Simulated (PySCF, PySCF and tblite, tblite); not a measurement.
# C₆H₁₃BO: conformers and averaged spectra

Aim: find the conformers of C₆H₁₃BO (`OCB1CCCCC1`), weigh them, and average their properties.

Programs: PySCF 2.14.0 with density-fitted response routines of our own, and tblite 0.8.0. All values are computed, except where a source is named. Atoms count from 0 throughout.

## 1. The starting structure

21 atoms, charge 0, multiplicity 1; geometry from: UFF geometry.

Bonds of the start (Å): B2–C3 1.62, B2–C7 1.60, C1–B2 1.58, C1–H10 1.12, C1–H9 1.10, C3–C4 1.54, C3–H11 1.11, C3–H12 1.10, C4–C5 1.54, C4–H13 1.11, C4–H14 1.12, C5–C6 1.54, C5–H15 1.10, C5–H16 1.11, C6–C7 1.54, C6–H17 1.11, C6–H18 1.11, C7–H19 1.11, C7–H20 1.11, O0–C1 1.40, O0–H8 0.99.

## 2. GFN2-xTB relaxation, conformer 1

The job: settings as JSON, then the geometry in Å.

```
{"job": {"xc": "GFN2-xTB", "basis": "xTB", "kind": "relax"}, "charge": 0, "multiplicity": 1}
O      3.232000     0.551000     0.122600
C      2.394900    -0.573400     0.046100
B      0.873700    -0.166600     0.205000
C      0.285100     0.955300    -0.803600
C     -1.108900     1.412300    -0.344500
C     -2.071700     0.233000    -0.128800
C     -1.541100    -0.697000     0.973000
C     -0.170300    -1.298600     0.623500
H      3.313400     0.786400     1.085800
H      2.538200    -1.070100    -0.924600
H      2.672000    -1.309900     0.848200
H      0.223200     0.511200    -1.814800
H      0.968000     1.820900    -0.811800
H     -1.018400     2.007900     0.582000
H     -1.533700     2.088600    -1.132600
H     -2.198600    -0.333800    -1.061000
H     -3.060100     0.630700     0.178700
H     -1.464600    -0.143700     1.933900
H     -2.271100    -1.521600     1.136700
H     -0.286200    -2.008500    -0.224100
H      0.215200    -1.857200     1.497300
```

Command:

```bash
$ OMP_NUM_THREADS=1 python ens_run.py task.json out
```

One launch serves the whole session.

Log:

```text
step      E/eV     max force
  0    -673.19012    2.671
  1    -673.40708    1.825
  2    -673.52619    0.881
  3    -673.57171    0.364
  4    -673.58118    0.212
  5    -673.58749    0.229
  6    -673.59710    0.323
  7    -673.60708    0.343
  8    -673.61516    0.205
  9    -673.61974    0.118
 10    -673.62253    0.113
 11    -673.62460    0.125
 12    -673.62636    0.109
 13    -673.62812    0.103
 14    -673.63019    0.111
 15    -673.63278    0.152
 16    -673.63581    0.157
 17    -673.63900    0.117
 18    -673.64233    0.163
 19    -673.64602    0.179
 20    -673.65001    0.186
 21    -673.65371    0.155
 22    -673.65653    0.112
 23    -673.65852    0.118
 24    -673.66012    0.134
 25    -673.66125    0.142
 26    -673.66206    0.135
 27    -673.66288    0.063
 28    -673.66359    0.074
 29    -673.66420    0.087
 30    -673.66507    0.073
 31    -673.66582    0.066
 32    -673.66650    0.059
 33    -673.66718    0.074
 34    -673.66803    0.078
 35    -673.66909    0.086
 36    -673.67015    0.069
 37    -673.67093    0.067
 38    -673.67148    0.061
 39    -673.67209    0.058
 40    -673.67291    0.069
 41    -673.67386    0.071
 42    -673.67462    0.116
 43    -673.67546    0.117
 44    -673.67637    0.086
 45    -673.67872    0.077
 46    -673.67942    0.069
 47    -673.68048    0.060
 48    -673.68105    0.048
 49    -673.68179    0.051
 50    -673.68244    0.064
 51    -673.68317    0.086
 52    -673.68408    0.088
 53    -673.68522    0.143
 54    -673.68666    0.079
 55    -673.68826    0.083
 56    -673.69008    0.084
 57    -673.69186    0.091
 58    -673.69449    0.121
 59    -673.69633    0.140
 60    -673.69867    0.097
 61    -673.70022    0.079
 62    -673.70241    0.150
 63    -673.70380    0.141
 64    -673.70585    0.144
 65    -673.70722    0.088
 66    -673.70820    0.097
 67    -673.70860    0.109
 68    -673.70955    0.088
 69    -673.71024    0.075
 70    -673.71102    0.092
 71    -673.71188    0.112
 72    -673.71264    0.101
 73    -673.71347    0.083
 74    -673.71401    0.047
 75    -673.71434    0.062
 76    -673.71460    0.047
 77    -673.71488    0.045
 78    -673.71524    0.075
 79    -673.71546    0.069
 80    -673.71586    0.074
 81    -673.71617    0.059
 82    -673.71641    0.056
 83    -673.71665    0.040
 84    -673.71692    0.050
 85    -673.71733    0.041
 86    -673.71777    0.038
 87    -673.71777    0.038
 88    -673.71791    0.031
 89    -673.71811    0.025
 90    -673.71815    0.015
 91    -673.71820    0.013
 92    -673.71823    0.021
 93    -673.71827    0.018
 94    -673.71829    0.013
 95    -673.71832    0.010
 96    -673.71834    0.013
 97    -673.71836    0.013
 98    -673.71838    0.010
 99    -673.71840    0.009
100    -673.71842    0.010
101    -673.71844    0.012
102    -673.71845    0.008
103    -673.71846    0.007
104    -673.71847    0.007
105    -673.71848    0.011
106    -673.71849    0.011
107    -673.71850    0.008
108    -673.71851    0.009
109    -673.71852    0.007
110    -673.71853    0.009
111    -673.71854    0.007
112    -673.71854    0.006
113    -673.71855    0.006
114    -673.71856    0.008
115    -673.71857    0.008
116    -673.71857    0.006
117    -673.71858    0.006
118    -673.71859    0.006
119    -673.71859    0.007
120    -673.71860    0.005
121    -673.71860    0.005
122    -673.71861    0.005
123    -673.71861    0.007
124    -673.71862    0.010
125    -673.71864    0.011
126    -673.71866    0.012
127    -673.71869    0.010
128    -673.71871    0.011
129    -673.71873    0.010
130    -673.71875    0.008
131    -673.71876    0.009
132    -673.71877    0.009
133    -673.71879    0.011
134    -673.71880    0.009
135    -673.71882    0.007
136    -673.71882    0.007
137    -673.71883    0.009
138    -673.71885    0.010
139    -673.71886    0.008
140    -673.71887    0.008
141    -673.71888    0.010
142    -673.71890    0.010
143    -673.71892    0.013
144    -673.71894    0.011
145    -673.71895    0.010
146    -673.71896    0.009
147    -673.71898    0.009
148    -673.71899    0.009
149    -673.71900    0.010
150    -673.71901    0.008
151    -673.71902    0.006
152    -673.71902    0.006
153    -673.71903    0.004
154    -673.71903    0.002
```

Relaxing gained 0.529 eV and moved the atoms by 0.49 Å on average (rms).

**GFN2-xTB relaxation, conformer 2**

The job: settings as JSON, then the geometry in Å.

```
{"job": {"xc": "GFN2-xTB", "basis": "xTB", "kind": "relax"}, "charge": 0, "multiplicity": 1}
O      3.092200     0.241100     0.808000
C      2.385400    -0.338900    -0.264300
B      0.835500    -0.149600    -0.029300
C     -0.158000    -1.384400    -0.236000
C     -1.530900    -1.116200     0.409300
C     -2.121100     0.231300    -0.057200
C     -1.205400     1.402500     0.359000
C      0.194600     1.305200    -0.266900
H      4.052600     0.102900     0.618600
H      2.677900     0.137700    -1.208700
H      2.623500    -1.430700    -0.307500
H      0.283700    -2.297600     0.244400
H     -0.281600    -1.581700    -1.305200
H     -2.224100    -1.930700     0.112900
H     -1.443600    -1.115100     1.513000
H     -3.118400     0.369100     0.423700
H     -2.248400     0.235200    -1.155500
H     -1.678000     2.350600     0.049500
H     -1.112200     1.422400     1.477200
H      0.855800     2.077400     0.175400
H      0.111600     1.486400    -1.360800
```

Log:

```text
step      E/eV     max force
  0    -673.26671    2.174
  1    -673.42636    1.351
  2    -673.50461    0.700
  3    -673.53492    0.328
  4    -673.53966    0.153
  5    -673.54246    0.159
  6    -673.54675    0.209
  7    -673.55125    0.235
  8    -673.55574    0.222
  9    -673.55926    0.124
 10    -673.56168    0.120
 11    -673.56314    0.105
 12    -673.56429    0.089
 13    -673.56561    0.089
 14    -673.56735    0.106
 15    -673.56941    0.131
 16    -673.57137    0.122
 17    -673.57298    0.086
 18    -673.57451    0.087
 19    -673.57621    0.101
 20    -673.57803    0.114
 21    -673.57978    0.100
 22    -673.58124    0.090
 23    -673.58241    0.078
 24    -673.58338    0.073
 25    -673.58423    0.057
 26    -673.58495    0.066
 27    -673.58552    0.066
 28    -673.58592    0.049
 29    -673.58625    0.049
 30    -673.58663    0.046
 31    -673.58713    0.063
 32    -673.58776    0.073
 33    -673.58856    0.065
 34    -673.58965    0.085
 35    -673.59120    0.112
 36    -673.59335    0.127
 37    -673.59602    0.138
 38    -673.59887    0.144
 39    -673.60170    0.126
 40    -673.60473    0.130
 41    -673.60867    0.148
 42    -673.61330    0.249
 43    -673.61058    0.457
 44    -673.62014    0.286
 45    -673.62297    0.091
 46    -673.62686    0.122
 47    -673.63066    0.162
 48    -673.63390    0.148
 49    -673.63828    0.112
 50    -673.64029    0.118
 51    -673.64261    0.090
 52    -673.64405    0.145
 53    -673.64559    0.096
 54    -673.64684    0.080
 55    -673.64820    0.088
 56    -673.64913    0.081
 57    -673.65094    0.093
 58    -673.65296    0.106
 59    -673.65589    0.099
 60    -673.65894    0.130
 61    -673.64813    0.535
 62    -673.66231    0.103
 63    -673.66412    0.098
 64    -673.66756    0.289
 65    -673.67054    0.076
 66    -673.67185    0.058
 67    -673.67441    0.152
 68    -673.67562    0.052
 69    -673.67617    0.044
 70    -673.67666    0.039
 71    -673.67666    0.039
 72    -673.67675    0.030
 73    -673.67694    0.024
 74    -673.67701    0.023
 75    -673.67714    0.023
 76    -673.67722    0.023
 77    -673.67732    0.026
 78    -673.67740    0.024
 79    -673.67747    0.018
 80    -673.67754    0.016
 81    -673.67760    0.019
 82    -673.67765    0.021
 83    -673.67769    0.017
 84    -673.67774    0.013
 85    -673.67778    0.014
 86    -673.67782    0.014
 87    -673.67785    0.011
 88    -673.67787    0.009
 89    -673.67789    0.011
 90    -673.67791    0.011
 91    -673.67793    0.010
 92    -673.67795    0.009
 93    -673.67797    0.012
 94    -673.67800    0.016
 95    -673.67804    0.015
 96    -673.67807    0.011
 97    -673.67810    0.012
 98    -673.67813    0.018
 99    -673.67817    0.021
100    -673.67822    0.018
101    -673.67826    0.012
102    -673.67829    0.010
103    -673.67831    0.011
104    -673.67833    0.012
105    -673.67835    0.011
106    -673.67837    0.012
107    -673.67838    0.011
108    -673.67840    0.008
109    -673.67841    0.008
110    -673.67843    0.008
111    -673.67844    0.009
112    -673.67845    0.008
113    -673.67846    0.008
114    -673.67847    0.005
115    -673.67847    0.004
116    -673.67848    0.005
117    -673.67848    0.006
118    -673.67849    0.006
119    -673.67850    0.007
120    -673.67851    0.007
121    -673.67852    0.007
122    -673.67853    0.009
123    -673.67854    0.010
124    -673.67856    0.009
125    -673.67858    0.009
126    -673.67860    0.009
127    -673.67861    0.008
128    -673.67862    0.007
129    -673.67863    0.007
130    -673.67864    0.007
131    -673.67865    0.006
132    -673.67866    0.005
133    -673.67866    0.005
134    -673.67867    0.004
```

Gain 0.412 eV; displacement 0.51 Å root mean square.

## 3. GFN2-xTB relaxation, conformer 3

The job: settings as JSON, then the geometry in Å.

```
{"job": {"xc": "GFN2-xTB", "basis": "xTB", "kind": "relax"}, "charge": 0, "multiplicity": 1}
O      2.997100    -0.632500    -1.240400
C      2.448200    -0.288500     0.000700
B      0.881400    -0.101100    -0.105700
C      0.284800     1.396700    -0.049300
C     -1.190900     1.417400    -0.455900
C     -2.037300     0.388800     0.305000
C     -1.527600    -1.037000     0.045900
C     -0.068900    -1.225300     0.510000
H      2.833800    -1.604900    -1.366400
H      2.686300    -1.078200     0.769000
H      2.913400     0.653700     0.351800
H      0.871200     2.046600    -0.709800
H      0.378700     1.766000     1.010300
H     -1.593500     2.434800    -0.277600
H     -1.273100     1.231100    -1.553500
H     -3.092900     0.467100    -0.011600
H     -1.996200     0.615100     1.400100
H     -2.176100    -1.762900     0.599500
H     -1.613900    -1.271400    -1.028800
H      0.291300    -2.227300     0.187700
H     -0.024800    -1.171200     1.618600
```

Log:

```text
step      E/eV     max force
  0    -673.12771    2.455
  1    -673.32624    1.683
  2    -673.43106    0.916
  3    -673.47855    0.421
  4    -673.48918    0.256
  5    -673.49720    0.292
  6    -673.50846    0.386
  7    -673.51990    0.359
  8    -673.52836    0.203
  9    -673.53343    0.170
 10    -673.53727    0.165
 11    -673.54064    0.162
 12    -673.54359    0.142
 13    -673.54637    0.122
 14    -673.54940    0.178
 15    -673.55297    0.206
 16    -673.55697    0.196
 17    -673.56115    0.161
 18    -673.56553    0.185
 19    -673.57039    0.241
 20    -673.57581    0.225
 21    -673.58132    0.205
 22    -673.58613    0.183
 23    -673.58974    0.166
 24    -673.59235    0.144
 25    -673.59411    0.119
 26    -673.59510    0.137
 27    -673.59552    0.124
 28    -673.59617    0.062
 29    -673.59662    0.053
 30    -673.59704    0.042
 31    -673.59738    0.036
 32    -673.59738    0.036
 33    -673.59751    0.027
 34    -673.59771    0.027
 35    -673.59787    0.040
 36    -673.59813    0.042
 37    -673.59837    0.038
 38    -673.59861    0.041
 39    -673.59881    0.038
 40    -673.59899    0.028
 41    -673.59916    0.030
 42    -673.59931    0.035
 43    -673.59945    0.035
 44    -673.59960    0.030
 45    -673.59972    0.024
 46    -673.59983    0.024
 47    -673.59991    0.020
 48    -673.59999    0.021
 49    -673.60007    0.021
 50    -673.60015    0.018
 51    -673.60021    0.016
 52    -673.60027    0.019
 53    -673.60032    0.019
 54    -673.60038    0.021
 55    -673.60042    0.017
 56    -673.60046    0.013
 57    -673.60048    0.015
 58    -673.60051    0.016
 59    -673.60055    0.017
 60    -673.60059    0.013
 61    -673.60062    0.013
 62    -673.60066    0.018
 63    -673.60069    0.020
 64    -673.60072    0.013
 65    -673.60075    0.011
 66    -673.60077    0.013
 67    -673.60081    0.021
 68    -673.60085    0.024
 69    -673.60089    0.019
 70    -673.60093    0.016
 71    -673.60098    0.017
 72    -673.60103    0.028
 73    -673.60110    0.032
 74    -673.60116    0.026
 75    -673.60121    0.020
 76    -673.60126    0.018
 77    -673.60129    0.016
 78    -673.60131    0.011
 79    -673.60132    0.009
 80    -673.60134    0.011
 81    -673.60136    0.015
 82    -673.60138    0.016
 83    -673.60141    0.016
 84    -673.60145    0.018
 85    -673.60149    0.020
 86    -673.60155    0.024
 87    -673.60161    0.019
 88    -673.60165    0.013
 89    -673.60168    0.011
 90    -673.60171    0.017
 91    -673.60174    0.017
 92    -673.60178    0.014
 93    -673.60182    0.014
 94    -673.60186    0.014
 95    -673.60191    0.018
 96    -673.60195    0.015
 97    -673.60199    0.012
 98    -673.60202    0.011
 99    -673.60205    0.013
100    -673.60207    0.011
101    -673.60208    0.008
102    -673.60210    0.011
103    -673.60211    0.013
104    -673.60212    0.012
105    -673.60213    0.007
106    -673.60214    0.006
107    -673.60215    0.007
108    -673.60216    0.009
109    -673.60217    0.009
110    -673.60219    0.008
111    -673.60220    0.007
112    -673.60221    0.008
113    -673.60222    0.007
114    -673.60223    0.005
115    -673.60223    0.003
```

Relaxing gained 0.475 eV and moved the atoms by 0.20 Å on average (rms).

## 4. Shieldings, conformer 1: KT3/pcSseg-1 in acetone

The job: settings as JSON, then the geometry in Å.

```
{"job": {"xc": "KT3", "basis": "pcSseg-1", "solvent": "acetone", "kind": "nmr", "pop": true}, "charge": 0, "multiplicity": 1}
O      3.331359     0.229275    -0.403843
C      2.391842    -0.618293     0.251150
B      0.851539    -0.299965     0.075744
C      0.337894     1.034021    -0.590388
C     -1.076628     1.444265    -0.160737
C     -2.026572     0.250558    -0.145178
C     -1.581653    -0.787428     0.880951
C     -0.212867    -1.376274     0.517571
H      3.034703     1.140311    -0.315612
H      2.636700    -1.626618    -0.097985
H      2.617824    -0.626694     1.333829
H      0.328444     0.845785    -1.670837
H      1.008509     1.887823    -0.453961
H     -1.034216     1.873340     0.843463
H     -1.463481     2.215788    -0.831342
H     -2.054753    -0.206403    -1.136952
H     -3.035875     0.592724     0.095104
H     -1.518632    -0.311187     1.862256
H     -2.327727    -1.582973     0.949067
H     -0.349657    -2.040676    -0.343601
H      0.134326    -2.020437     1.328497
```

Log:

```text
coarse grid: 16752 points
cycle   1  E = -341.6123348680  dE =  6.361e-01  |g| = 8.957e-01  |ddm| = 4.003e+00
cycle   2  E = -341.3395178942  dE =  2.728e-01  |g| = 1.429e+00  |ddm| = 2.361e+00
cycle   3  E = -341.7946811373  dE = -4.552e-01  |g| = 1.212e-01  |ddm| = 1.615e+00
cycle   4  E = -341.7973850382  dE = -2.704e-03  |g| = 5.291e-02  |ddm| = 1.355e-01
cycle   5  E = -341.7979977483  dE = -6.127e-04  |g| = 1.211e-02  |ddm| = 5.242e-02
cycle   6  E = -341.7980270665  dE = -2.932e-05  |g| = 4.144e-03  |ddm| = 1.483e-02
cycle   7  E = -341.7980310082  dE = -3.942e-06  |g| = 7.282e-04  |ddm| = 4.435e-03
final grid: 159504 points
cycle   8  E = -341.8265803663  dE = -2.482e-04  |g| = 1.482e-02  |ddm| = 6.149e-02
cycle   9  E = -341.8264981541  dE =  8.221e-05  |g| = 2.601e-02  |ddm| = 2.872e-02
cycle  10  E = -341.8266173858  dE = -1.192e-04  |g| = 8.766e-04  |ddm| = 1.902e-02
cycle  11  E = -341.8266175077  dE = -1.219e-07  |g| = 4.468e-04  |ddm| = 1.066e-03
cycle  12  E = -341.8266175605  dE = -5.279e-08  |g| = 6.510e-05  |ddm| = 4.779e-04
cycle  13  E = -341.8266175614  dE = -8.999e-10  |g| = 2.380e-05  |ddm| = 8.748e-05
converged SCF energy = -341.8266175614

GIAO shielding tensors (ppm)
atom      isotropic    diamagn.    paramagn.     s11        s22        s33       span
  0 O      325.017     388.200     -63.184    291.595    307.074    376.381     84.786
  1 C      115.695     252.161    -136.466     87.595     98.599    160.892     73.298
  2 B       19.651     189.036    -169.385    -35.373    -22.103    116.430    151.803
  3 C      161.061     252.591     -91.529    142.604    154.851    185.729     43.125
  4 C      154.132     247.498     -93.365    144.787    150.019    167.591     22.805
  5 C      151.754     248.662     -96.907    147.353    153.105    154.805      7.452
  6 C      154.091     247.784     -93.693    145.049    149.718    167.505     22.456
  7 C      159.079     253.313     -94.233    144.753    154.592    177.892     33.139
  8 H       30.871      32.858      -1.987     21.514     29.548     41.550     20.036
  9 H       27.556      30.347      -2.791     23.461     27.259     31.947      8.486
 10 H       27.307      30.033      -2.726     22.366     27.141     32.414     10.048
 11 H       30.722      31.985      -1.262     26.119     30.030     36.018      9.899
 12 H       29.772      32.443      -2.671     24.669     29.585     35.061     10.391
 13 H       30.266      31.684      -1.418     26.433     29.070     35.297      8.864
 14 H       29.590      29.968      -0.378     24.539     28.525     35.706     11.167
 15 H       30.269      31.955      -1.686     26.979     28.986     34.843      7.864
 16 H       29.844      29.244       0.600     25.235     28.225     36.072     10.837
 17 H       30.350      31.617      -1.267     26.789     28.988     35.273      8.483
 18 H       29.731      29.587       0.144     24.762     28.442     35.991     11.229
 19 H       30.786      32.023      -1.237     26.582     29.643     36.132      9.550
 20 H       30.215      31.850      -1.635     25.872     29.627     35.145      9.273
```

It took 40 s on 1 thread of Intel Xeon at 2.80GHz, shared host; peak memory 0.91 GiB.

This run: HOMO -5.78 eV, LUMO -1.32 eV; dipole 2.06 D.

Orbitals, density, ELF and potential are computed afterwards from the orbital file.

Frontier orbitals at KT3/pcSseg-1, with the share of their density that lies nearest to each atom:

```tsv
orbital	energy (eV)	lies on
HOMO	-5.78	O0 55 %; H10 10 %; C1 10 %
LUMO	-1.32	B2 56 %; H10, H11, H19 about 7 % each
```

ELF in a plane through or near 13 of the atoms.

Ten even steps from ' ' (0.00) to '@' (1.00):
```
                                                        
                                                        
                                                        
                      ::##%%++        ..                
                      ##@@@@%%::  ..##@@%%..            
              ..      **@@@@@@==..**@@@@@@%%            
          ..--++--    ::##%%****++##@@@@@@##            
          ..++##**--::--##==::%%##..##%%++              
            ----::++%%--**@@##****++%%++......          
      ::----==--==##%%----++--..==%%%%**##@@%%==        
    ..**%%%%**##++****==**%%--  ==**..**@@@@@@%%        
    ..++%%%%--##--  ::##@@##**++##@@####@@@@@@%%        
      ::--++%%@@**  ::##==--####++--++::--****..        
          ::##%%==  %%@@@@##++**##@@%%--                
            --==  ..@@@@@@**..--@@@@@@%%..              
                    ##@@##..  ::@@@@@@@@::              
                      ::..      ++@@%%==                
                                                        
                                                        
                                                        
```
The map spans 11.8 Å across and 9.9 Å up, centred on the molecule. Atoms in the plane (x, y in Å): O0 (-3.3, -0.6), C1 (-2.4, 0.5), B2 (-0.9, 0.2), C3 (-0.3, -1.2), C4 (1.2, -1.4), C6 (1.5, 1.1), C7 (0.1, 1.4), H8 (-3.0, -1.4), H12 (-0.9, -2.0), H14 (1.6, -2.3), H16 (3.1, -0.4), H18 (2.2, 1.9), H20 (-0.2, 2.3).

On the surface of density 0.002 e/bohr³ the electrostatic potential runs from -1.86 V near O0 to 1.66 V near H8.

(Part 1 of 2 ends here.)
